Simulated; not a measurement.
# KYbS2 (NaFeO2 type): bands and what follows from them

Aim: the bands of KYbS2 (NaFeO2 type) near the Fermi level, with what follows from them: effective masses and transport coefficients.

Computed with an electronic-structure code (DFT PBE+U (U_eff = 6 eV on Yb 4f), scalar-relativistic, plane waves, PAW, unless a step's input says otherwise).

2 further runs of the same task are left out: 2 set aside as unsound or not needed.

## 1. The structure to begin with

The structure is trigonal, space group R-3m (No. 166). The conventional cell has a = 3.976 Å, b = 3.976 Å, c = 21.651 Å, α = 90.00°, β = 90.00°, γ = 120.00°. K (site symmetry -3m) has 6 S at 3.16 Å in its first shell of neighbours. Yb (site symmetry -3m) has 6 S at 2.71 Å in its first shell of neighbours. S (site symmetry 3m) is surrounded by 3 Yb at 2.71 Å and 3 K at 3.16 Å.

As a file:

```
K Yb S
1.0
     1.98799    1.14777    7.21716
    -1.98799    1.14777    7.21716
     0.00000   -2.29553    7.21716
K Yb S
1 1 2
Direct
  0.50000 0.50000 0.50000
  0.00000 0.00000 0.00000
  0.26670 0.26670 0.26670
  0.73330 0.73330 0.73330
```

The cell is the measured one, not relaxed. At PBE+U (U_eff = 6 eV on Yb 4f), an earlier run found 1.49 GPa for this cell of 24.702 Å³/atom (8×8×8 mesh), mesh gap 0.16 eV, spin moments in the atoms' spheres Yb 0.89 μB.

## 2. Bands on a fine mesh

Contents of input.yaml:

```yaml
crystal:
  lattice:
    - [1.9879893737, 1.1477662001, 7.2171600389]
    - [-1.9879893737, 1.1477662001, 7.2171600389]
    - [0.0, -2.2955324001, 7.2171600389]
  atoms:
    - { symbol: K, position: [0.5, 0.5, 0.5] }
    - { symbol: Yb, position: [0.0, 0.0, 0.0], spin: 0.98 }
    - { symbol: S, position: [0.2667, 0.2667, 0.2667] }
    - { symbol: S, position: [0.7333, 0.7333, 0.7333] }
basis:
  ecutwfc: 420
  ecutrho_ratio: 4
kpoints:
  mp_grid: { grid: [8, 8, 8] }
hamiltonian:
  xc: pbe
  hubbard: { sites: [{ species: Yb, l: f, u_eff: 6.0 }] }
scf:
  occupations: { method: gaussian, width: 0.05 }
  lower_state_search: "off"
output:
  forces: true
  stress: true
  eigenvalues: true
  populations: true
  hubbard: { sites: [{ species: Yb, l: f }] }
  eigenstates:
    nscf_kmesh: { grid: [14, 14, 14] }
    de_dk: true
    e_range: [-2.5, 2.660587473987]
  write_density: true
  write_potential: true
  elf: true
  volumetric_format: npy
magnetization:
  spin_polarized: true
checkpoint:
  read: start.run
  write: ck
  compress: false
  write_wavefunctions: false
  write_every: 100000
```

The run starts from a saved state of the same cell, the folder start.run.

The run is started by

```console
$ dft run input.yaml --threads 4 --pin off --max-ram 9216MiB --backend cpu --events-out ev --progress --plain --runs-dir out
```

Output, shortened:

```text
Warning: checkpoint.read: spin seed differs: saved 7600948852c8…, current 0217979201da…; the loaded state replaces the seed-built initial guess (but the starting_ns of a DFT+U solve that opens without the state's occupation matrices), so the run may converge into the producing seed's [...]
Warning: checkpoint.read: basis.fft_grid_basis: the saved state records [[1, 0, -1], [0, 1, -1], [0, 0, 1]]; without it this run's FFT boxes would lie on [[1, -1, 0], [0, 1, 0], [0, -1, 1]]; this run lays them on the saved basis, on which the saved density and orbitals are stored
Warning: RAYON_NUM_THREADS=4 ignored (pool sized by the plan → 4); use --threads N
K: projections on atomic orbitals take those of the free atom [Ne] 3s2 3p6 4s1, of charge +0.00 (hamiltonian.pseudopotentials.projection_atoms); the dataset's partial waves leave at most 2.3e-7 of an orbital's norm unspanned inside its sphere
Yb: projections on atomic orbitals take those of the free atom [Kr 4d10] 4f14 5s2 5p6 5d0 6s2, of charge +0.00 (hamiltonian.pseudopotentials.projection_atoms); the dataset's partial waves leave at most 1.5e-4 of an orbital's norm unspanned inside its sphere
S: projections on atomic orbitals take those of the free atom [Ne] 3s2 3p4, of charge +0.00 (hamiltonian.pseudopotentials.projection_atoms); the dataset's partial waves leave at most 1.6e-7 of an orbital's norm unspanned inside its sphere
[...]
Pseudopotentials: kind: paw
Pseudopotential: K, paw, valence charge 9, recommended cutoff 420 eV (normal), K.paw
Pseudopotential: Yb, paw, valence charge 24, recommended cutoff 420 eV (normal), Yb.paw
Pseudopotential: S, paw, valence charge 6, recommended cutoff 420 eV (normal), S.paw
Functional definition: PBE
[...]
Free energy (F): -17142.543150 eV
[...]
E sigma→0 (E₀):  -17142.543120 eV
Entropy (-TS):   -0.000060 eV (-0.015 meV/atom)
Fermi energy:    7.042413 eV
[...]
--- Forces (eV/Å), atoms counted from 1 ---
  atom   1  K     -0.00000000     0.00000000    -0.00000000
  atom   2  Yb    -0.00000000     0.00000000     0.00000000
  atom   3  S      0.00000000    -0.00000000    -0.01981626
  atom   4  S      0.00000000     0.00000000     0.01981626
[...]
--- Stress (GPa, compression-positive) ---
        1.545499       0.000000       0.000000
        0.000000       1.545499      -0.000000
        0.000000      -0.000000       1.383561
  P = ⅓ Tr σ = 1.4915 GPa (14.915 kbar)
--- Band table (eV; the first three rows and the last of 130) ---
[... band rows left out ...]
[...]
Occupation matrices written to <dir>
--- Löwdin populations: 4 sites ---
  site symbol       q [e]    m [muB]
     0      K      8.2101     0.0025
     1     Yb     23.6985     0.8643
     2      S      6.4675     0.0627
     3      S      6.4675     0.0627
  spilling = 0.003478 (of n_electrons = 45.000000)
--- Occupation matrices: 1 shell (run DFT+U table (all-electron-ortho-atomic); ε = 3.84e-5) ---
  Yb1 f_4F: site group D3d (-3m)
  Yb1 f_4F up     Tr n = 6.9856  λ = 0.998 0.998 0.998 0.998 0.998 0.998 0.998  [z3 0.69 (T1u 0.94) A2u(1.00) | y(3x2-y2) 0.69 (A2u 0.94) A2u(1.00) | 2× xz2 0.34 (T1u 0.72) Eu(1.00) | x(x2-3y2) 1.00 (T2u 1.00) A1u(1.00) | 2× z(x2-y2) 0.34 (T2u 0.72) Eu(1.00)]
  Yb1 f_4F dn     Tr n = 6.1125  λ = 0.123 0.998 0.998 0.998 0.998 0.998 0.998  [z3 0.53 (T1u 0.99) A2u(1.00) | 2× xz2 0.28 (T1u 0.82) Eu(1.00) | x(x2-3y2) 1.00 (T2u 1.00) A1u(1.00) | y(3x2-y2) 0.53 (A2u 0.99) A2u(1.00) | 2× z(x2-y2) 0.28 (T2u 0.82) Eu(1.00)]
  Tr n, λ and their labels are of the run-group-symmetrised matrices; stabiliser: 12 of 24 elements of G0×{1,Θ} (closed), max defect 5.2e-15 at τ = 8.2e-6
--- Fermi surface from the table of eigenstates not read: on its mesh, or on one of the eight of every second point, the electrons fill whole bands (an insulator's do; a metal wants a denser output.eigenstates.nscf_kmesh) ---
```

Run time: 26 s. Hardware: 4 threads of Arm Neoverse V1, shared host; peak memory 1.3 GiB.

This gives: volume 24.702 Å³/atom, pressure 1.49 GPa, mesh gap 0.16 eV, spin moments in the atoms' spheres Yb 0.89 μB.

Axes a, b and c in the maps are those of this run's conventional cell (a, b, c = 3.976, 3.976, 21.651 Å).

Density in a lattice plane of the grid's cell (edges 3.98 and 21.65 Å, at 0.000 of the third edge), which holds K and Yb and S.

Ten even steps from ' ' (0.01 e/Å³) to '@' (40.12 e/Å³):
```
            
            
            
            
            
            
            
            
            
..          
            
            
            
            
            
            
            
            
            
@@..      ..
```
Columns run along the first of these edges and rows up along the second, over one cell in 6 and 20 even steps from the bottom left corner. Atoms in the plane (fractional): K at (0.00, 0.50), Yb at (0.00, 0.00), S at (0.00, 0.27), S at (0.00, 0.73).

ELF in the same plane.

Ten even steps from ' ' (0.01) to '@' (0.87):
```
::..**%%**..
  ..++**++..
      ::    
%%==  ..  ==
--@@##  ##@@
%%@@::  ::@@
..    ..    
  ..##@@##..
**....**....
++@@::  ::@@
**....**....
  ..##@@##..
..    ..    
%%@@::  ::@@
--@@##  ##@@
%%==  ..  ==
      ::    
  ..++**++..
::..**%%**..
**%%  ..  %%
```
Columns run along the first of these edges and rows up along the second, over one cell in 6 and 20 even steps from the bottom left corner. Atoms in the plane (fractional): K at (0.00, 0.50), Yb at (0.00, 0.00), S at (0.00, 0.27), S at (0.00, 0.73).

Both are smooth fields of the valence electrons: close to the nuclei they are not physical.

Spin density (up less down) in a lattice plane of the grid's cell (edges 3.98 and 21.65 Å, at 0.000 of the third edge), which holds K and Yb and S.

Values in e/Å³, 12 rows by 6 columns:
```
0.00 0.00 0.00 0.00 0.00 0.00
0.00 0.00 0.00 0.00 0.00 0.00
0.01 0.01 0.00 0.00 0.00 0.01
0.00 0.00 0.00 0.00 0.00 0.00
0.00 0.00 0.00 0.00 0.00 0.00
0.00 0.00 0.00 0.00 0.00 0.00
0.00 0.00 0.00 0.00 0.00 0.00
0.00 0.00 0.00 0.00 0.00 0.00
0.01 0.01 0.00 0.00 0.00 0.01
0.00 0.00 0.00 0.00 0.00 0.00
0.00 0.00 0.00 0.00 0.00 0.00
2.51 0.19 0.00 0.00 0.00 0.19
```
Columns run along the first of these edges and rows up along the second, over one cell in 6 and 12 even steps from the bottom left corner. Atoms in the plane (fractional): K at (0.00, 0.50), Yb at (0.00, 0.00), S at (0.00, 0.27), S at (0.00, 0.73).

Outside the cores ELF peaks at 0.88 in the shell around S, 1.0 Å from S.

[end of part 1 of 2]
